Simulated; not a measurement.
# KMo: a trial structure relaxed, part 2 of 3

Aim: relax KMo from this start, nickel arsenide type (P6_3/mmc, No. 194), and see where it ends.

DFT PBE, scalar-relativistic, plane waves, PAW.

**4. Full relaxation**

File input.yaml:

```yaml
crystal:
  lattice:
    - [4.9589663717, 0.0, 0.0]
    - [-2.4794831858, 4.2945908544, 0.0]
    - [0.0, 0.0, 4.9638498135]
  atoms:
    - { symbol: K, position: [0.0, 0.0, 0.0] }
    - { symbol: K, position: [0.0, 0.0, 0.5] }
    - { symbol: Mo, position: [0.3333333333, 0.6666666667, 0.25] }
    - { symbol: Mo, position: [0.6666666667, 0.3333333333, 0.75] }
basis:
  ecutwfc: 420
kpoints:
  mp_grid: { grid: [12, 12, 10] }
hamiltonian:
  xc: pbe
scf:
  occupations: { method: gaussian, width: 0.1 }
output:
  forces: true
  stress: true
  eigenvalues: true
relax:
  adjacent_minimum: "off"
  f_tol: 0.01
  max_steps: 80
  cell: { stress_tol: 0.05 }
```

The run is started by

```sh
dft run input.yaml --threads 1 --pin off --max-ram 2560MiB --backend cpu --events-out ev --progress --plain --runs-dir out
```

Standard output (excerpt; [...] marks lines left out):

```text
Warning: RAYON_NUM_THREADS=1 ignored (pool sized by the plan → 1); use --threads N
[...]
Pseudopotentials: kind: paw
Pseudopotential: K, paw, valence charge 9, recommended cutoff 420 eV (normal), K.paw
Pseudopotential: Mo, paw, valence charge 14, recommended cutoff 420 eV (normal), Mo.paw
Functional definition: PBE
[...]
Crystal: 4 atoms, lattice volume = 105.714 Å³
[...]
  cell:  # Å, volume = 106.0111 Å³
    - [4.968222268511844, -2.8921293138817953e-11, 0.0]
    - [-2.484111134230875, 4.30260669619327, 0.0]
    - [0.0, 0.0, 4.959280203432287]
  atoms:
    - { symbol: K, position: [-5.507314356254679e-36, 2.3357021581092626e-36, 0.0] }
    - { symbol: K, position: [-7.250706181363877e-36, 4.671404315805184e-37, 0.5] }
    - { symbol: Mo, position: [0.3333333333333333, 0.6666666666666667, 0.25] }
    - { symbol: Mo, position: [0.6666666666666666, 0.33333333333333326, 0.75] }
```

Wall time 41 s (1 thread of Intel Xeon 6975P-C (Granite Rapids), shared host); peak memory 0.57 GiB.

The steps of the relaxation:

| step | E - E(step 1) (eV/cell) | largest force component (eV/Å) | pressure (GPa) | volume (Å³) |
| --- | --- | --- | --- | --- |
| 1 | 0.0000 | 0.0000 | 0.09 | 105.71 |
| 2 | -0.0003 | 0.0000 | 0.02 | 106.01 |
| 3 | -0.0003 | 0.0000 | 0.02 | 106.01 |

Step 1 is the start. Step 3 repeats the geometry before it on a plane-wave basis chosen anew for that cell, so its energy need not be comparable with the rows above.

|  | before | after | change |
| --- | --- | --- | --- |
| a (Å) | 4.959 | 4.968 | +0.2 % |
| b (Å) | 4.959 | 4.968 | +0.2 % |
| c (Å) | 4.964 | 4.959 | -0.1 % |
| volume (Å³/atom) | 26.43 | 26.50 | +0.3 % |
| shortest distance (Å) | 2.482 | 2.480 | -0.1 % |
| space group (0.01 Å) | P6_3/mmc | P6_3/mmc | same |

Forces and stress were held to the start's 24 operations: a distortion of lower symmetry was not tested.

**5. Changed: hubbard.sites [{species: Mo, l: d, u_eff: 3.0}], hubbard.double_counting fll**

File input.yaml:

```yaml
crystal:
  lattice:
    - [4.9682222685, 0.0, 0.0]
    - [-2.4841111342, 4.3026066962, 0.0]
    - [0.0, 0.0, 4.9592802034]
  atoms:
    - { symbol: K, position: [0.0, 0.0, 0.0] }
    - { symbol: K, position: [0.0, 0.0, 0.5] }
    - { symbol: Mo, position: [0.3333333333, 0.6666666667, 0.25] }
    - { symbol: Mo, position: [0.6666666667, 0.3333333333, 0.75] }
basis:
  ecutwfc: 420
kpoints:
  mp_grid: { grid: [12, 12, 10] }
hamiltonian:
  xc: pbe
  hubbard: { sites: [{ species: Mo, l: d, u_eff: 3.0 }], double_counting: fll }
scf:
  occupations: { method: gaussian, width: 0.1 }
output:
  forces: true
  eigenvalues: true
  stress: true
```

The run is started by

```sh
dft run input.yaml --threads 1 --pin off --max-ram 2560MiB --backend cpu --events-out ev --progress --plain --runs-dir out
```

Standard output (excerpt; [...] marks lines left out):

```text
Warning: RAYON_NUM_THREADS=1 ignored (pool sized by the plan → 1); use --threads N
K: projections on atomic orbitals take those of the free atom [Ne] 3s2 3p6 4s1, of charge +0.00 (hamiltonian.pseudopotentials.projection_atoms); the dataset's partial waves leave at most 2.3e-7 of an orbital's norm unspanned inside its sphere
[...]
  atom   2  K      0.00000000     0.00000000     0.00000000
  atom   3  Mo     0.00000000     0.00000000     0.00000000
  atom   4  Mo     0.00000000    -0.00000000     0.00000000
[...]
--- Stress (GPa, compression-positive) ---
        1.855737      -0.000000       0.000000
       -0.000000       1.855737       0.000000
        0.000000       0.000000       4.978930
  P = ⅓ Tr σ = 2.8968 GPa (28.968 kbar)
--- Band table (eV; the first three rows and the last of 114) ---
[... band rows left out ...]
[...]
Occupation matrices written to <dir>
```

It took 17 s on 1 thread of Intel Xeon 6975P-C (Granite Rapids), shared host; peak memory 0.77 GiB.

| run | ending | energy change | pressure (GPa) | gap (eV) | force (eV/Å) | cycles | time |
| --- | --- | --- | --- | --- | --- | --- | --- |
| step 4 | converged | 0 | 0.0 | 0.00 | 0.00 | - | 41 s |
| variant | converged | +1.64 eV/atom (U changed: no physical gain or loss) | 2.9 | 0.00 | 0.00 | 12 | 17 s |

Changing the Hubbard U moves the energy by +1.64 eV/atom, and the pressure goes from 0.0 to 2.9 GPa. The U term adds an energy of its own, so the shift says nothing about which run is better.

**6. Stability test: the unmoved cell on a coarse mesh**

File input.yaml:

```yaml
crystal:
  lattice:
    - [0.0, 0.0, 4.9592802034]
    - [4.9682222685, 0.0, 0.0]
    - [1.0e-10, 8.6052133924, 0.0]
  atoms:
    - { symbol: K, position: [0.0, 1.0, 0.0] }
    - { symbol: K, position: [0.0, 0.5, 0.5] }
    - { symbol: K, position: [0.5, 1.0, 0.0] }
    - { symbol: K, position: [0.5, 0.5, 0.5] }
    - { symbol: Mo, position: [0.25, 1.0, 0.3333333333] }
    - { symbol: Mo, position: [0.25, 0.5, 0.8333333333] }
    - { symbol: Mo, position: [0.75, 0.5, 0.1666666667] }
    - { symbol: Mo, position: [0.75, 0.0, 0.6666666667] }
basis:
  ecutwfc: 420
kpoints:
  mp_grid: { grid: [6, 6, 4] }
hamiltonian:
  xc: pbe
scf:
  occupations: { method: gaussian, width: 0.1 }
output:
  forces: true
  stress: true
  eigenvalues: true
```

The run is started by

```sh
dft run input.yaml --threads 1 --pin off --max-ram 2560MiB --backend cpu --events-out ev --progress --plain --runs-dir out
```

Standard output (excerpt; [...] marks lines left out):

```text
[...]
SCF converged after 8 iterations
Free energy (F): -25948.315621 eV
[...]
E sigma→0 (E₀):  -25948.263462 eV
Entropy (-TS):   -0.104319 eV (-13.040 meV/atom)
Fermi energy:    8.957406 eV
[...]
--- Forces (eV/Å), atoms counted from 1 ---
  atom   1  K      0.00000000     0.00000000    -0.00000000
  atom   2  K      0.00000000    -0.00000000    -0.00000000
  atom   3  K      0.00000000     0.00000000    -0.00000000
[...]
  atom   5  Mo     0.00000000     0.00235342     0.00000000
  atom   6  Mo     0.00000000     0.00235342     0.00000000
  atom   7  Mo    -0.00000000    -0.00235342     0.00000000
  atom   8  Mo    -0.00000000    -0.00235342     0.00000000
[...]
--- Stress (GPa, compression-positive) ---
        0.013125       0.000000      -0.000000
        0.000000       0.020160       0.000000
        0.000000       0.000000      -0.011096
  P = ⅓ Tr σ = 0.0074 GPa (0.074 kbar)
--- Band table (eV; the first three rows and the last of 48) ---
[...]
```

Run time: 25 s. Hardware: 1 thread of Intel Xeon 6975P-C (Granite Rapids), shared host; peak memory 0.69 GiB.

The cell is 2 times the relaxed one, so that distortions of longer period can show.

(Continued in part 3 of 3.)
